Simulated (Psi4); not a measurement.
**CdF2 (SMILES [F][Cd][F]) at HF/def2-SVP (core potential, sweep point 2)**

Aim: the vertical electron affinity of CdF2 at HF/def2-SVP (core potential, sweep point 2), from 2 runs. The job is set up through a Python script.

The results are computed with Psi4 1.11.

## 1. The structure to begin with

CdF2 has 3 atoms, charge 0, and is taken as a singlet. As SMILES, `[F][Cd][F]`. Geometry: a GFN1-xTB relaxation, a rough one for these elements and not checked as a minimum.

Bond lengths: Cd1–F2 1.843 Å, Cd1–F3 1.842 Å. Angles: F2–Cd1–F3 178.8°.

## 2. The energy at HF/def2-SVP (core potential, sweep point 2)

The input, run.py:

```python
import psi4

psi4.set_memory(1600000000)
psi4.set_num_threads(1)
psi4.set_output_file('run.log', False)

mol = psi4.geometry("""
Cd    -0.011520    -0.006620    -0.000540
F     -0.010940    -0.017380     1.842440
F      0.022460     0.024010    -1.841900
symmetry c1
""")

psi4.set_options({
    'basis': 'def2-SVP',
    'puream': True,
    'scf_type': 'pk',
})

energy_value, wavefunction = psi4.energy("hf", return_wfn=True)
print('E =', round(energy_value, 9))
for k, v in sorted(psi4.core.scalar_variables().items()):
    print(f'{k:45s} {v:18.10f}')
```

Started as:

```bash
$ python run.py
```

run.log:

```text
[...]
    !!!  WARNING: ECP capability is in beta. Please check occupations closely.  !!!
[...]
  Running in c1 symmetry.
[...]
  Nuclear repulsion =  115.028609430506620
[...]
  Multiplicity = 1
[...]
  Nalpha       = 19
  Nbeta        = 19
[...]
    Number of basis functions: 59
[...]
   @RHF iter   1:  -365.39326133776029   -1.47757e+00   1.05662e-02 DIIS/ADIIS
[...]
   @RHF iter   8:  -365.55316828120056   -4.40966e-08   6.67670e-07 DIIS
[...]
    Orbital Energies [Eh]
    ---------------------
    Doubly Occupied:
       1A    -26.199797     2A    -26.199624     3A     -4.869818
       4A     -3.235490     5A     -3.235490     6A     -3.232527
       7A     -1.463109     8A     -1.446766     9A     -0.811684
      10A     -0.807223    11A     -0.807216    12A     -0.794563
      13A     -0.794563    14A     -0.577300    15A     -0.577288
      16A     -0.572029    17A     -0.546683    18A     -0.546667
      19A     -0.538252
[...]
  @RHF Final Energy:  -365.55316828120056
   => Energetics <=
    Nuclear Repulsion Energy =            115.0286094305066200
    One-Electron Energy =                -806.6512584951535700
    Two-Electron Energy =                 326.0694807834463518
    Total Energy =                       -365.5531682812005556
[...]
 Multipole Moments:
 ------------------------------------------------------------------------------------
     Multipole            Electronic (a.u.)      Nuclear  (a.u.)        Total (a.u.)
 ------------------------------------------------------------------------------------
 L = 1.  Multiply by 2.5417464519 to convert [e a0] to [Debye]
 Dipole X            :          0.3656459           -0.3199634            0.0456825
 Dipole Y            :         -0.0154787            0.0130026           -0.0024761
 Dipole Z            :          0.0000000            0.0000000            0.0000000
 Magnitude           :                                                    0.0457496
[...]
```

On the terminal:

```text
E = -365.553168281
CURRENT ENERGY                                   -365.5531682812
CURRENT REFERENCE ENERGY                         -365.5531682812
DD SOLVATION ENERGY                                 0.0000000000
HF KINETIC ENERGY                                 263.4411957763
HF POTENTIAL ENERGY                              -628.9943640575
HF TOTAL ENERGY                                  -365.5531682812
HF VIRIAL RATIO                                     2.3876082182
NUCLEAR REPULSION ENERGY                          115.0286094305
ONE-ELECTRON ENERGY                              -806.6512584952
PCM POLARIZATION ENERGY                             0.0000000000
PE ENERGY                                           0.0000000000
SCF ITERATION ENERGY                             -365.5531682812
SCF ITERATIONS                                      8.0000000000
SCF TOTAL ENERGY                                 -365.5531682812
TWO-ELECTRON ENERGY                               326.0694807834
```

It took 1.1 s on 1 thread of AMD EPYC 9R45 (Zen 5), shared host; peak memory 0.22 GiB.

## 3. The doublet anion

The input, run.py:

```python
import psi4

psi4.set_memory(1600000000)
psi4.set_num_threads(1)
psi4.set_output_file('psi4.out', False)

geom = psi4.geometry("""
-1 2
Cd    -0.011520    -0.006620    -0.000540
F     -0.010940    -0.017380     1.842440
F      0.022460     0.024010    -1.841900
symmetry c1
""")

psi4.set_options({
    'reference': 'uhf',
    'puream': True,
    'scf_type': 'pk',
    'maxiter': 150,
})

e, wfn = psi4.energy("hf/def2-SVP", return_wfn=True)
print(f'total energy {e:.8f} hartree = {e * 27.211386:.5f} eV')
for k, v in sorted(psi4.core.scalar_variables().items()):
    print(f'{k:45s} {v:18.10f}')
```

Started as:

```bash
$ python run.py
```

psi4.out:

```text
[...]
    !!!  WARNING: ECP capability is in beta. Please check occupations closely.  !!!
[...]
  Running in c1 symmetry.
[...]
  Nuclear repulsion =  115.028609430506620
[...]
  Multiplicity = 2
[...]
  Nalpha       = 20
  Nbeta        = 19
[...]
    Number of basis functions: 59
[...]
   @UHF iter   1:  -365.35278149325796   -1.43709e+00   1.09963e-02 ADIIS/DIIS
[...]
   @UHF iter  13:  -365.51373940759544   -4.06504e-09   1.94992e-07 DIIS
[...]
   @S^2 Observed:                7.543130736E-01
[...]
    Orbital Energies [Eh]
    ---------------------
    Alpha Occupied:
       1A    -25.966283     2A    -25.966088     3A     -4.606310
       4A     -2.972178     5A     -2.971307     6A     -2.971269
       7A     -1.243362     8A     -1.228429     9A     -0.582479
      10A     -0.545876    11A     -0.545832    12A     -0.530444
      13A     -0.530444    14A     -0.372260    15A     -0.350978
      16A     -0.350885    17A     -0.319800    18A     -0.314711
      19A     -0.314709    20A      0.032755
    Alpha Virtual:
      21A      0.230161    22A      0.230292    23A      0.331572
      24A      0.471594    25A      0.676240    26A      0.676288
[...]
  @UHF Final Energy:  -365.51373940759544
   => Energetics <=
    Nuclear Repulsion Energy =            115.0286094305066200
    One-Electron Energy =                -815.9532805523870138
    Two-Electron Energy =                 335.4109317142849136
    Total Energy =                       -365.5137394075954376
  UHF NO Occupations:
  HONO-2 :   18  A 1.9992086
  HONO-1 :   19  A 1.9991757
[...]
 Multipole Moments:
 ------------------------------------------------------------------------------------
     Multipole            Electronic (a.u.)      Nuclear  (a.u.)        Total (a.u.)
 ------------------------------------------------------------------------------------
 L = 1.  Multiply by 2.5417464519 to convert [e a0] to [Debye]
 Dipole X            :         -0.0390748           -0.3199634           -0.3590381
 Dipole Y            :         -0.0100790            0.0130026            0.0029236
 Dipole Z            :          0.0000001            0.0000000            0.0000001
 Magnitude           :                                                    0.3590500
[...]
```

On the terminal:

```text
total energy -365.51373941 hartree = -9946.13545 eV
CURRENT ENERGY                                   -365.5137394076
CURRENT REFERENCE ENERGY                         -365.5137394076
DD SOLVATION ENERGY                                 0.0000000000
HF KINETIC ENERGY                                 263.8293068966
HF POTENTIAL ENERGY                              -629.3430463042
HF TOTAL ENERGY                                  -365.5137394076
HF VIRIAL RATIO                                     2.3854175024
NUCLEAR REPULSION ENERGY                          115.0286094305
ONE-ELECTRON ENERGY                              -815.9532805524
PCM POLARIZATION ENERGY                             0.0000000000
PE ENERGY                                           0.0000000000
SCF ITERATION ENERGY                             -365.5137394076
SCF ITERATIONS                                     13.0000000000
SCF TOTAL ENERGY                                 -365.5137394076
TWO-ELECTRON ENERGY                               335.4109317143
```

It took 1.2 s on 1 thread of AMD EPYC 9R45 (Zen 5), shared host; peak memory 0.22 GiB.

## 4. Outcome

Level: HF/def2-SVP (core potential, sweep point 2).

```
                                         quantity          value
                       singlet CdF2: total energy  -365.55317 Eh
                      singlet CdF2: dipole moment         0.12 D
                        singlet CdF2: HOMO energy      -14.65 eV
                        singlet CdF2: LUMO energy        1.25 eV
                      singlet CdF2: HOMO–LUMO gap       15.89 eV
                      doublet anion: total energy  -365.51374 Eh
doublet anion: HOMO energy (highest over α and β)        0.89 eV
 doublet anion: LUMO energy (lowest over α and β)        6.26 eV
                              doublet anion: ⟨S²⟩          0.754
vertical electron affinity (to the doublet anion)      -1.073 eV
```

**Reading.** The anion lies 1.07 eV (104 kJ/mol) above the neutral: the electron isn't bound at this level, and such a value depends on the basis. Without diffuse functions anions come out too high. Hartree–Fock misses the correlation that binds many anions. The HOMO (doublet anion) lies at positive energy, 0.89 eV: the electron is unbound at this level or held by a compact basis; values depend on the basis.
